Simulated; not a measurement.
# Ionisation of Bh⁺: one atom, several choices of relativity

An exercise on one series of results from a longer session: the logs are not shown, and one member is left open.

Method: Kohn-Sham, LDA (Slater exchange, Perdew-Wang correlation), spin-unpolarised, spherical densities. Code: a radial shooting solver on a logarithmic mesh, Libxc functionals.

## The atom as given

| Item | Value |
| --- | --- |
| element | bohrium (Z = 107) |
| charge | +1 |
| electrons | 106 |
| configuration | [Rn] 5f14 6d4 7s2 |
| ion | Bh²⁺, [Rn] 5f14 6d4 7s1 |
| choices | non-relativistic; scalar-relativistic; Dirac, 2j+1 shares; Dirac, low j first; scalar-relativistic, finite nucleus; Dirac, 2j+1 shares, finite nucleus; Dirac, c × 10; Dirac, c × 5; Dirac, c × 1.5 |

The first run:

Input:

```text
Z 107
configuration [Rn] 5f14 6d4 7s2 7p0 6f0
relativity non-relativistic
functional lda,pw
spin unpolarised
nucleus point
```

Started as:

```console
$ python run_ks.py task.json out
```

This one command runs every case of the session in turn.

Among the steps run: non-relativistic: Bh⁺.

One of the session's tables, all rows but one given; the rest of the session is left out.

It belongs to the step «non-relativistic: Bh⁺». Radial density 4πr²ρ:

```
r (bohr)  4πr²ρ (e/bohr)
0.000560           3.099
0.000964           8.437
 0.00165           21.29
 0.00282           48.48
 0.00481           92.73
 0.00823           133.8
  0.0142           134.9
  0.0242               ?
  0.0414           204.0
  0.0708           179.9
   0.121           200.3
   0.207           154.3
   0.356           86.52
   0.609           66.59
    1.04           22.39
    1.78           7.106
    3.04           1.479
    5.24          0.1495
```

Estimate the missing values for r (bohr) = 0.0242.

Worked estimate for «4πr²ρ (e/bohr)». A straight line through the neighbours (0.0142, 134.9) and (0.0414, 204.0) gives 134.9 + (204.0 − 134.9) × (0.0242 − 0.0142) / (0.0414 − 0.0142) = 160.3; a parabola fitted to 4 rows on both sides gives 174.0.

As computed: 4πr²ρ (e/bohr): 145.8. In «4πr²ρ (e/bohr)» the line misses by +14.5 and the parabola by +28.2.

Caveats from the session: Spin polarisation and multiplet splitting of open shells are left out at every level.

Time and hardware: 18 timed runs behind this took 0.13 to 0.22 s of wall time each (median 0.2 s), on one thread of AMD EPYC 7R43. The hosts were shared with other jobs.
